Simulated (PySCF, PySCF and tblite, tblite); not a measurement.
# C5H4OS: conformers and averaged spectra, part 2 of 4

PySCF and tblite. Atoms count from 0. Earlier steps stand in the parts before.

## Step 10: Shieldings, conformer 1: PBE0/pcSseg-1 in cyclohexane

The job: settings as JSON, then the geometry in Å.

```
{"job": {"xc": "PBE0", "basis": "pcSseg-1", "solvent": "cyclohexane", "kind": "nmr", "pop": false}, "charge": 0, "multiplicity": 1}
O      2.816774    -0.821447     0.182163
C      2.154509     0.180681     0.065005
C      0.690877     0.188868     0.063387
C     -0.145354    -0.903953     0.174556
C     -1.512189    -0.546484     0.142881
C     -1.693833     0.811804     0.008705
S     -0.212048     1.655993    -0.082439
H      2.634981     1.185163    -0.051949
H      0.247049    -1.916651     0.273081
H     -2.337921    -1.255183     0.215569
H     -2.635852     1.357312    -0.040487
```

Output:

```text
coarse grid: 10624 points
cycle   1  E = -665.6698568645  dE =  1.341e+00  |g| = 7.618e-01  |ddm| = 3.461e+00
cycle   2  E = -665.2523963048  dE =  4.175e-01  |g| = 1.620e+00  |ddm| = 3.125e+00
cycle   3  E = -665.7857508082  dE = -5.334e-01  |g| = 1.030e-01  |ddm| = 2.499e+00
cycle   4  E = -665.7869354079  dE = -1.185e-03  |g| = 7.901e-02  |ddm| = 1.760e-01
cycle   5  E = -665.7884963386  dE = -1.561e-03  |g| = 1.715e-02  |ddm| = 1.007e-01
cycle   6  E = -665.7885724552  dE = -7.612e-05  |g| = 5.927e-03  |ddm| = 2.415e-02
cycle   7  E = -665.7885801090  dE = -7.654e-06  |g| = 1.998e-03  |ddm| = 6.228e-03
final grid: 100488 points
cycle   8  E = -665.8425766977  dE =  1.830e-06  |g| = 1.421e-02  |ddm| = 3.412e-02
cycle   9  E = -665.8424718947  dE =  1.048e-04  |g| = 2.670e-02  |ddm| = 3.777e-02
cycle  10  E = -665.8426190005  dE = -1.471e-04  |g| = 2.194e-03  |ddm| = 2.671e-02
cycle  11  E = -665.8426199871  dE = -9.866e-07  |g| = 2.764e-04  |ddm| = 2.426e-03
cycle  12  E = -665.8426200026  dE = -1.557e-08  |g| = 1.763e-04  |ddm| = 4.887e-04
cycle  13  E = -665.8426200105  dE = -7.859e-09  |g| = 3.473e-05  |ddm| = 1.755e-04
cycle  14  E = -665.8426200108  dE = -2.597e-10  |g| = 1.507e-05  |ddm| = 5.320e-05
converged SCF energy = -665.8426200108

GIAO shielding tensors (ppm)
atom      isotropic    diamagn.    paramagn.     s11        s22        s33       span
  0 O     -284.968     399.622    -684.590   -853.690   -371.989    370.774   1224.464
  1 C        0.539     240.359    -239.820    -89.998     -3.433     95.048    185.047
  2 C       34.734     268.065    -233.331    -36.467     26.810    113.859    150.326
  3 C       48.372     250.424    -202.052    -29.900     13.665    161.350    191.250
  4 C       50.527     253.245    -202.718    -30.146     32.120    149.607    179.752
  5 C       40.637     260.204    -219.567    -56.111     34.244    143.779    199.890
  6 S      260.861    1056.906    -796.045    137.331    216.496    428.755    291.424
  7 H       21.596      26.058      -4.461     17.856     21.934     24.999      7.144
  8 H       23.017      31.456      -8.439     19.499     23.838     25.714      6.214
  9 H       23.813      29.782      -5.969     20.484     24.192     26.763      6.279
 10 H       23.566      29.674      -6.108     20.726     23.759     26.213      5.488
```

Wall time 10 s (1 thread of Arm Neoverse V2, shared host); peak memory 0.84 GiB.

In short: HOMO -7.39 eV, LUMO -2.00 eV; dipole 3.82 D.

## Step 11: Single-point energy, conformer 1: PBE0/def2-TZVP in cyclohexane

The job, as its differences from that of step 10:

```diff
@@ -1,2 +1,2 @@
-{"job": {"xc": "PBE0", "basis": "pcSseg-1", "solvent": "cyclohexane", "kind": "nmr", "pop": false}, "charge": 0, "multiplicity": 1}
+{"job": {"xc": "PBE0", "basis": "def2-TZVP", "solvent": "cyclohexane", "kind": "sp"}, "charge": 0, "multiplicity": 1}
 O      2.816774    -0.821447     0.182163
```

Output:

```text
coarse grid: 10624 points
cycle   1  E = -665.8925151583  dE =  1.328e+00  |g| = 7.840e-01  |ddm| = 3.013e+00
cycle   2  E = -665.4437304392  dE =  4.488e-01  |g| = 1.679e+00  |ddm| = 6.360e+00
cycle   3  E = -666.0124937384  dE = -5.688e-01  |g| = 1.196e-01  |ddm| = 5.529e+00
cycle   4  E = -666.0141089683  dE = -1.615e-03  |g| = 9.124e-02  |ddm| = 1.520e-01
cycle   5  E = -666.0161372715  dE = -2.028e-03  |g| = 1.929e-02  |ddm| = 7.842e-02
cycle   6  E = -666.0162355717  dE = -9.830e-05  |g| = 6.713e-03  |ddm| = 2.388e-02
cycle   7  E = -666.0162452178  dE = -9.646e-06  |g| = 2.189e-03  |ddm| = 8.552e-03
final grid: 100488 points
cycle   8  E = -666.0059607384  dE = -2.371e-05  |g| = 1.460e-02  |ddm| = 7.517e-02
cycle   9  E = -666.0058559310  dE =  1.048e-04  |g| = 2.672e-02  |ddm| = 3.846e-02
cycle  10  E = -666.0060026492  dE = -1.467e-04  |g| = 2.662e-03  |ddm| = 3.090e-02
cycle  11  E = -666.0060038811  dE = -1.232e-06  |g| = 5.440e-04  |ddm| = 4.152e-03
cycle  12  E = -666.0060039522  dE = -7.116e-08  |g| = 2.139e-04  |ddm| = 7.067e-04
cycle  13  E = -666.0060039635  dE = -1.127e-08  |g| = 5.515e-05  |ddm| = 1.911e-04
cycle  14  E = -666.0060039642  dE = -6.758e-10  |g| = 2.057e-05  |ddm| = 5.841e-05
converged SCF energy = -666.0060039642
```

It took 12 s on 1 thread of Arm Neoverse V2, shared host; peak memory 0.92 GiB.

Key values: HOMO -7.33 eV, LUMO -1.98 eV; dipole 3.93 D.

## Step 12: Shieldings, conformer 2: PBE0/pcSseg-1 in cyclohexane

The job: settings as JSON, then the geometry in Å.

```
{"job": {"xc": "PBE0", "basis": "pcSseg-1", "solvent": "cyclohexane", "kind": "nmr", "pop": false}, "charge": 0, "multiplicity": 1}
O      2.756527     0.828111     1.081285
C      2.130114     0.096878     0.353013
C      0.676429     0.078111     0.234597
C     -0.093779    -0.731397    -0.576663
C     -1.479104    -0.483532    -0.433305
C     -1.730885     0.509831     0.485193
S     -0.302224     1.146054     1.175825
H      2.638898    -0.650866    -0.307772
H      0.338383    -1.475818    -1.248028
H     -2.261654    -1.010656    -0.980006
H     -2.702670     0.899120     0.788972
```

Output:

```text
coarse grid: 10624 points
cycle   1  E = -665.6764734236  dE =  1.337e+00  |g| = 7.481e-01  |ddm| = 3.480e+00
cycle   2  E = -665.3176901011  dE =  3.588e-01  |g| = 1.536e+00  |ddm| = 2.738e+00
cycle   3  E = -665.7864978520  dE = -4.688e-01  |g| = 1.172e-01  |ddm| = 2.157e+00
cycle   4  E = -665.7882735535  dE = -1.776e-03  |g| = 8.233e-02  |ddm| = 1.978e-01
cycle   5  E = -665.7900563534  dE = -1.783e-03  |g| = 1.683e-02  |ddm| = 1.097e-01
cycle   6  E = -665.7901286308  dE = -7.228e-05  |g| = 5.602e-03  |ddm| = 2.219e-02
cycle   7  E = -665.7901355482  dE = -6.917e-06  |g| = 1.712e-03  |ddm| = 6.143e-03
final grid: 100488 points
cycle   8  E = -665.8444589861  dE =  6.809e-06  |g| = 1.422e-02  |ddm| = 2.966e-02
cycle   9  E = -665.8443430465  dE =  1.159e-04  |g| = 2.768e-02  |ddm| = 3.830e-02
cycle  10  E = -665.8445005573  dE = -1.575e-04  |g| = 2.111e-03  |ddm| = 2.767e-02
cycle  11  E = -665.8445014656  dE = -9.083e-07  |g| = 2.502e-04  |ddm| = 2.086e-03
cycle  12  E = -665.8445014802  dE = -1.464e-08  |g| = 1.295e-04  |ddm| = 4.592e-04
cycle  13  E = -665.8445014843  dE = -4.094e-09  |g| = 3.841e-05  |ddm| = 1.520e-04
cycle  14  E = -665.8445014847  dE = -3.608e-10  |g| = 1.263e-05  |ddm| = 4.707e-05
converged SCF energy = -665.8445014847

GIAO shielding tensors (ppm)
atom      isotropic    diamagn.    paramagn.     s11        s22        s33       span
  0 O     -278.781     396.748    -675.529   -830.937   -364.965    359.560   1190.497
  1 C       -0.400     241.387    -241.787    -87.840     -5.853     92.492    180.332
  2 C       32.629     267.145    -234.516    -19.138      8.824    108.201    127.339
  3 C       42.772     251.070    -208.297    -37.562     10.686    155.192    192.755
  4 C       51.229     252.983    -201.754    -29.771     34.164    149.295    179.066
  5 C       39.525     260.441    -220.917    -58.717     31.515    145.776    204.493
  6 S      272.000    1056.616    -784.617    120.711    257.013    438.275    317.565
  7 H       21.426      26.861      -5.436     18.360     21.579     24.337      5.977
  8 H       23.553      31.191      -7.638     21.418     23.214     26.028      4.609
  9 H       23.904      29.752      -5.848     20.886     24.064     26.764      5.878
 10 H       23.473      29.690      -6.217     20.636     23.629     26.153      5.516
```

Wall time 10 s (1 thread of Arm Neoverse V2, shared host); peak memory 0.82 GiB.

Key values: HOMO -7.41 eV, LUMO -2.01 eV; dipole 4.36 D.

## Step 13: Single-point energy, conformer 2: PBE0/def2-TZVP in cyclohexane

The job, as its differences from that of step 12:

```diff
@@ -1,2 +1,2 @@
-{"job": {"xc": "PBE0", "basis": "pcSseg-1", "solvent": "cyclohexane", "kind": "nmr", "pop": false}, "charge": 0, "multiplicity": 1}
+{"job": {"xc": "PBE0", "basis": "def2-TZVP", "solvent": "cyclohexane", "kind": "sp"}, "charge": 0, "multiplicity": 1}
 O      2.756527     0.828111     1.081285
```

Output:

```text
coarse grid: 10624 points
cycle   1  E = -665.8991791350  dE =  1.324e+00  |g| = 7.704e-01  |ddm| = 3.000e+00
cycle   2  E = -665.5109913385  dE =  3.882e-01  |g| = 1.596e+00  |ddm| = 4.760e+00
cycle   3  E = -666.0132121079  dE = -5.022e-01  |g| = 1.345e-01  |ddm| = 4.007e+00
cycle   4  E = -666.0154778321  dE = -2.266e-03  |g| = 9.479e-02  |ddm| = 1.643e-01
cycle   5  E = -666.0177842256  dE = -2.306e-03  |g| = 1.898e-02  |ddm| = 8.961e-02
cycle   6  E = -666.0178776686  dE = -9.344e-05  |g| = 6.343e-03  |ddm| = 2.252e-02
cycle   7  E = -666.0178864388  dE = -8.770e-06  |g| = 2.059e-03  |ddm| = 8.358e-03
final grid: 100488 points
cycle   8  E = -666.0077623421  dE = -1.471e-05  |g| = 1.435e-02  |ddm| = 6.357e-02
cycle   9  E = -666.0076519791  dE =  1.104e-04  |g| = 2.704e-02  |ddm| = 3.367e-02
cycle  10  E = -666.0078018484  dE = -1.499e-04  |g| = 2.744e-03  |ddm| = 2.774e-02
cycle  11  E = -666.0078031986  dE = -1.350e-06  |g| = 4.965e-04  |ddm| = 3.558e-03
cycle  12  E = -666.0078032613  dE = -6.267e-08  |g| = 1.340e-04  |ddm| = 5.079e-04
cycle  13  E = -666.0078032650  dE = -3.723e-09  |g| = 5.723e-05  |ddm| = 1.588e-04
cycle  14  E = -666.0078032658  dE = -7.969e-10  |g| = 1.907e-05  |ddm| = 5.250e-05
converged SCF energy = -666.0078032658
```

Wall time 12 s (1 thread of Arm Neoverse V2, shared host); peak memory 0.89 GiB.

In short: HOMO -7.34 eV, LUMO -1.98 eV; dipole 4.44 D.

## Step 14: The ensemble: properties at PBE0/pcSseg-1 in cyclohexane

The job: settings as JSON, then the geometry in Å.

```
{"job": {"study": "conf", "smiles": "O=Cc1cccs1", "search": {"seed": 777, "n_embed": 90, "ff_keep": 14, "window": 4.0, "nmax": 5, "temps": [250, 273.15, 298.15, 323.15, 373.15], "t_ref": 298.15, "order": 0.0005, "geom": true}, "level": {"nmr": {"xc": "PBE0", "basis": "pcSseg-1", "solvent": "cyclohexane"}, "sp": {"xc": "PBE0", "basis": "def2-TZVP", "solvent": "cyclohexane"}}, "kind": "conf"}, "charge": 0, "multiplicity": 1}
O      2.756527     0.828111     1.081285
C      2.130114     0.096878     0.353013
C      0.676429     0.078111     0.234597
C     -0.093779    -0.731397    -0.576663
C     -1.479104    -0.483532    -0.433305
C     -1.730885     0.509831     0.485193
S     -0.302224     1.146054     1.175825
H      2.638898    -0.650866    -0.307772
H      0.338383    -1.475818    -1.248028
H     -2.261654    -1.010656    -0.980006
H     -2.702670     0.899120     0.788972
```

Output:

```text
conformer  sym    E(xTB)   E(DFT)   G(298.15 K)  weight  dipole/D
    1     Cs      0.000    1.138    1.162   0.1234    3.932
    2     Cs      0.327    0.000    0.000   0.8766    4.437

mean shielding (ppm) by class
class atoms           250 K   273.15 K   298.15 K   323.15 K   373.15 K
  0 O  0           -279.318   -279.428   -279.544   -279.657   -279.865
  1 C  1             -0.319     -0.302     -0.284     -0.267     -0.236
  2 C  2             32.812     32.849     32.889     32.927     32.998
  3 C  3             43.259     43.358     43.463     43.565     43.754
  4 C  4             51.168     51.155     51.142      51.13     51.106
  5 C  5             39.621     39.641     39.662     39.682      39.72
  6 S  6            271.032    270.834    270.625    270.423    270.047
  7 H  7              21.44     21.443     21.447      21.45     21.456
  8 H  8             23.507     23.497     23.487     23.477     23.459
  9 H  9             23.896     23.895     23.893     23.892     23.888
 10 H  10            23.481     23.482     23.484     23.486     23.489
```

Wall time 45 s (1 thread of Arm Neoverse V2, shared host). This counts the runs that the step sums up.

Against the first level, at 298 K (shifts, ppm; largest changes first):

| atoms | PBE0/pcSseg-1 | PBE0/pcSseg-1 in cyclohexane | change |
| --- | --- | --- | --- |
| O0 | 638.5 | 617.8 | -20.6 |
| S6 | 228 | 225 | -3 |
| C1 | 182.8 | 185.1 | +2.4 |
| C3 | 139.2 | 141.4 | +2.2 |
| C5 | 143.3 | 145.2 | +1.8 |
| C4 | 132.5 | 133.7 | +1.2 |
| C2 | 152.2 | 151.9 | -0.3 |
| H10 | 7.59 | 7.77 | +0.18 |
| H8 | 7.61 | 7.77 | +0.16 |
| H9 | 7.24 | 7.36 | +0.13 |

Weights: from PBE0/def2-TZVP energies 1: 13 %, 2: 87 %; from PBE0/def2-TZVP in cyclohexane energies 1: 12 %, 2: 88 % (with a dispersion term where the level has one and the same thermal terms, so they don't follow from the SCF energies alone). Times: 51 s and 45 s.

## Step 15: Shieldings, conformer 1: PBE0/pcSseg-1 in chloroform

The job: settings as JSON, then the geometry in Å.

```
{"job": {"xc": "PBE0", "basis": "pcSseg-1", "solvent": "chloroform", "kind": "nmr", "pop": false}, "charge": 0, "multiplicity": 1}
O      2.816774    -0.821447     0.182163
C      2.154509     0.180681     0.065005
C      0.690877     0.188868     0.063387
C     -0.145354    -0.903953     0.174556
C     -1.512189    -0.546484     0.142881
C     -1.693833     0.811804     0.008705
S     -0.212048     1.655993    -0.082439
H      2.634981     1.185163    -0.051949
H      0.247049    -1.916651     0.273081
H     -2.337921    -1.255183     0.215569
H     -2.635852     1.357312    -0.040487
```

Output:

```text
coarse grid: 10624 points
cycle   1  E = -665.6781554165  dE =  1.333e+00  |g| = 7.514e-01  |ddm| = 3.460e+00
cycle   2  E = -665.3264517367  dE =  3.517e-01  |g| = 1.524e+00  |ddm| = 2.807e+00
cycle   3  E = -665.7890182412  dE = -4.626e-01  |g| = 1.004e-01  |ddm| = 2.191e+00
cycle   4  E = -665.7902822861  dE = -1.264e-03  |g| = 7.231e-02  |ddm| = 1.625e-01
cycle   5  E = -665.7916184482  dE = -1.336e-03  |g| = 1.423e-02  |ddm| = 8.761e-02
cycle   6  E = -665.7916678202  dE = -4.937e-05  |g| = 4.916e-03  |ddm| = 1.814e-02
cycle   7  E = -665.7916731226  dE = -5.302e-06  |g| = 1.733e-03  |ddm| = 5.236e-03
final grid: 100488 points
cycle   8  E = -665.8456592920  dE = -7.451e-07  |g| = 1.367e-02  |ddm| = 3.383e-02
cycle   9  E = -665.8455702127  dE =  8.908e-05  |g| = 2.498e-02  |ddm| = 3.512e-02
cycle  10  E = -665.8456987246  dE = -1.285e-04  |g| = 2.050e-03  |ddm| = 2.442e-02
cycle  11  E = -665.8456995882  dE = -8.637e-07  |g| = 2.473e-04  |ddm| = 2.213e-03
cycle  12  E = -665.8456995998  dE = -1.157e-08  |g| = 1.599e-04  |ddm| = 4.054e-04
cycle  13  E = -665.8456996062  dE = -6.423e-09  |g| = 3.194e-05  |ddm| = 1.585e-04
cycle  14  E = -665.8456996065  dE = -2.227e-10  |g| = 1.327e-05  |ddm| = 4.673e-05
converged SCF energy = -665.8456996065

GIAO shielding tensors (ppm)
atom      isotropic    diamagn.    paramagn.     s11        s22        s33       span
  0 O     -266.122     400.243    -666.365   -817.427   -354.005    373.065   1190.492
  1 C       -1.120     240.431    -241.551    -88.951    -10.247     95.840    184.791
  2 C       34.978     268.010    -233.032    -36.291     27.061    114.165    150.456
  3 C       48.053     250.508    -202.455    -30.274     12.882    161.552    191.826
  4 C       50.226     253.092    -202.865    -30.186     31.022    149.842    180.028
  5 C       39.010     260.120    -221.110    -57.799     30.987    143.840    201.639
  6 S      258.515    1056.815    -798.301    133.836    215.533    426.175    292.339
  7 H       21.592      25.989      -4.397     17.773     21.940     25.063      7.290
  8 H       22.975      31.448      -8.473     19.469     23.753     25.704      6.235
  9 H       23.710      29.683      -5.973     20.340     24.141     26.649      6.310
 10 H       23.386      29.512      -6.125     20.524     23.561     26.074      5.550
```

Wall time 10 s (1 thread of Arm Neoverse V2, shared host); peak memory 0.81 GiB.

In short: HOMO -7.37 eV, LUMO -1.99 eV; dipole 4.18 D.

## Step 16: Single-point energy, conformer 1: PBE0/def2-TZVP in chloroform

The job, as its differences from that of step 15:

```diff
@@ -1,2 +1,2 @@
-{"job": {"xc": "PBE0", "basis": "pcSseg-1", "solvent": "chloroform", "kind": "nmr", "pop": false}, "charge": 0, "multiplicity": 1}
+{"job": {"xc": "PBE0", "basis": "def2-TZVP", "solvent": "chloroform", "kind": "sp"}, "charge": 0, "multiplicity": 1}
 O      2.816774    -0.821447     0.182163
```

Output:

```text
coarse grid: 10624 points
cycle   1  E = -665.9006614027  dE =  1.319e+00  |g| = 7.738e-01  |ddm| = 3.011e+00
cycle   2  E = -665.5201970917  dE =  3.805e-01  |g| = 1.584e+00  |ddm| = 5.551e+00
cycle   3  E = -666.0158395144  dE = -4.956e-01  |g| = 1.156e-01  |ddm| = 4.730e+00
cycle   4  E = -666.0174675797  dE = -1.628e-03  |g| = 8.372e-02  |ddm| = 1.382e-01
cycle   5  E = -666.0192153686  dE = -1.748e-03  |g| = 1.584e-02  |ddm| = 6.934e-02
cycle   6  E = -666.0192784271  dE = -6.306e-05  |g| = 5.338e-03  |ddm| = 1.796e-02
cycle   7  E = -666.0192844112  dE = -5.984e-06  |g| = 1.893e-03  |ddm| = 7.013e-03
final grid: 100488 points
cycle   8  E = -666.0089886493  dE = -2.607e-05  |g| = 1.410e-02  |ddm| = 7.469e-02
cycle   9  E = -666.0088991471  dE =  8.950e-05  |g| = 2.502e-02  |ddm| = 3.587e-02
cycle  10  E = -666.0090280232  dE = -1.289e-04  |g| = 2.516e-03  |ddm| = 2.862e-02
cycle  11  E = -666.0090291159  dE = -1.093e-06  |g| = 5.035e-04  |ddm| = 3.853e-03
cycle  12  E = -666.0090291759  dE = -6.005e-08  |g| = 1.968e-04  |ddm| = 6.065e-04
cycle  13  E = -666.0090291854  dE = -9.432e-09  |g| = 4.917e-05  |ddm| = 1.893e-04
cycle  14  E = -666.0090291859  dE = -5.392e-10  |g| = 1.898e-05  |ddm| = 5.195e-05
converged SCF energy = -666.0090291859
```

Wall time 12 s (1 thread of Arm Neoverse V2, shared host); peak memory 0.92 GiB.

This run: HOMO -7.30 eV, LUMO -1.97 eV; dipole 4.33 D.

## Step 17: Shieldings, conformer 2: PBE0/pcSseg-1 in chloroform

The job: settings as JSON, then the geometry in Å.

```
{"job": {"xc": "PBE0", "basis": "pcSseg-1", "solvent": "chloroform", "kind": "nmr", "pop": false}, "charge": 0, "multiplicity": 1}
O      2.756527     0.828111     1.081285
C      2.130114     0.096878     0.353013
C      0.676429     0.078111     0.234597
C     -0.093779    -0.731397    -0.576663
C     -1.479104    -0.483532    -0.433305
C     -1.730885     0.509831     0.485193
S     -0.302224     1.146054     1.175825
H      2.638898    -0.650866    -0.307772
H      0.338383    -1.475818    -1.248028
H     -2.261654    -1.010656    -0.980006
H     -2.702670     0.899120     0.788972
```

Output:

```text
coarse grid: 10624 points
cycle   1  E = -665.6842578648  dE =  1.329e+00  |g| = 7.396e-01  |ddm| = 3.480e+00
cycle   2  E = -665.3707186355  dE =  3.135e-01  |g| = 1.464e+00  |ddm| = 2.478e+00
cycle   3  E = -665.7903397068  dE = -4.196e-01  |g| = 1.077e-01  |ddm| = 1.916e+00
cycle   4  E = -665.7920002613  dE = -1.661e-03  |g| = 7.155e-02  |ddm| = 1.713e-01
cycle   5  E = -665.7933379454  dE = -1.338e-03  |g| = 1.402e-02  |ddm| = 8.996e-02
cycle   6  E = -665.7933859756  dE = -4.803e-05  |g| = 4.692e-03  |ddm| = 1.728e-02
cycle   7  E = -665.7933908217  dE = -4.846e-06  |g| = 1.486e-03  |ddm| = 5.076e-03
final grid: 100488 points
cycle   8  E = -665.8477007630  dE =  3.941e-06  |g| = 1.363e-02  |ddm| = 2.946e-02
cycle   9  E = -665.8476058305  dE =  9.493e-05  |g| = 2.555e-02  |ddm| = 3.502e-02
cycle  10  E = -665.8477392783  dE = -1.334e-04  |g| = 1.966e-03  |ddm| = 2.459e-02
cycle  11  E = -665.8477400664  dE = -7.881e-07  |g| = 2.236e-04  |ddm| = 1.924e-03
cycle  12  E = -665.8477400766  dE = -1.021e-08  |g| = 1.347e-04  |ddm| = 3.855e-04
cycle  13  E = -665.8477400812  dE = -4.532e-09  |g| = 3.190e-05  |ddm| = 1.431e-04
cycle  14  E = -665.8477400814  dE = -2.362e-10  |g| = 1.167e-05  |ddm| = 4.149e-05
converged SCF energy = -665.8477400814

GIAO shielding tensors (ppm)
atom      isotropic    diamagn.    paramagn.     s11        s22        s33       span
  0 O     -259.388     397.395    -656.783   -794.021   -346.202    362.060   1156.081
  1 C       -2.064     241.427    -243.492    -86.672    -12.881     93.360    180.032
  2 C       33.339     267.217    -233.878    -17.597      9.332    108.283    125.879
  3 C       41.034     250.761    -209.727    -39.585      7.524    155.163    194.748
  4 C       50.454     252.953    -202.499    -30.500     32.494    149.367    179.867
  5 C       38.502     260.208    -221.706    -59.266     29.129    145.643    204.909
  6 S      276.003    1056.679    -780.676    124.667    264.353    438.988    314.321
  7 H       21.416      26.792      -5.376     18.274     21.629     24.346      6.073
  8 H       23.380      31.038      -7.658     21.206     23.044     25.892      4.685
  9 H       23.781      29.652      -5.871     20.741     23.962     26.639      5.899
 10 H       23.320      29.518      -6.197     20.419     23.493     26.049      5.630
```

Run time: 11 s. Hardware: 1 thread of Arm Neoverse V2, shared host; peak memory 0.79 GiB.

This run: HOMO -7.38 eV, LUMO -2.00 eV; dipole 4.80 D.

## Step 18: Single-point energy, conformer 2: PBE0/def2-TZVP in chloroform

The job, as its differences from that of step 17:

```diff
@@ -1,2 +1,2 @@
-{"job": {"xc": "PBE0", "basis": "pcSseg-1", "solvent": "chloroform", "kind": "nmr", "pop": false}, "charge": 0, "multiplicity": 1}
+{"job": {"xc": "PBE0", "basis": "def2-TZVP", "solvent": "chloroform", "kind": "sp"}, "charge": 0, "multiplicity": 1}
 O      2.756527     0.828111     1.081285
```

Output:

```text
coarse grid: 10624 points
cycle   1  E = -665.9068651525  dE =  1.316e+00  |g| = 7.620e-01  |ddm| = 2.998e+00
cycle   2  E = -665.5645758343  dE =  3.423e-01  |g| = 1.526e+00  |ddm| = 4.226e+00
cycle   3  E = -666.0171873278  dE = -4.526e-01  |g| = 1.235e-01  |ddm| = 3.511e+00
cycle   4  E = -666.0192542874  dE = -2.067e-03  |g| = 8.349e-02  |ddm| = 1.429e-01
cycle   5  E = -666.0210369281  dE = -1.783e-03  |g| = 1.558e-02  |ddm| = 7.308e-02
cycle   6  E = -666.0210973977  dE = -6.047e-05  |g| = 5.168e-03  |ddm| = 1.761e-02
cycle   7  E = -666.0211031146  dE = -5.717e-06  |g| = 1.756e-03  |ddm| = 6.952e-03
final grid: 100488 points
cycle   8  E = -666.0109651626  dE = -1.779e-05  |g| = 1.369e-02  |ddm| = 6.266e-02
cycle   9  E = -666.0108762612  dE =  8.890e-05  |g| = 2.477e-02  |ddm| = 3.075e-02
cycle  10  E = -666.0110013226  dE = -1.251e-04  |g| = 2.561e-03  |ddm| = 2.475e-02
cycle  11  E = -666.0110024725  dE = -1.150e-06  |g| = 4.582e-04  |ddm| = 3.237e-03
cycle  12  E = -666.0110025244  dE = -5.190e-08  |g| = 1.499e-04  |ddm| = 4.659e-04
cycle  13  E = -666.0110025296  dE = -5.161e-09  |g| = 4.795e-05  |ddm| = 1.617e-04
cycle  14  E = -666.0110025301  dE = -5.448e-10  |g| = 1.755e-05  |ddm| = 4.546e-05
converged SCF energy = -666.0110025301
```

Wall time 13 s (1 thread of Arm Neoverse V2, shared host); peak memory 0.92 GiB.

This run: HOMO -7.31 eV, LUMO -1.97 eV; dipole 4.92 D.

[end of part 2 of 4]
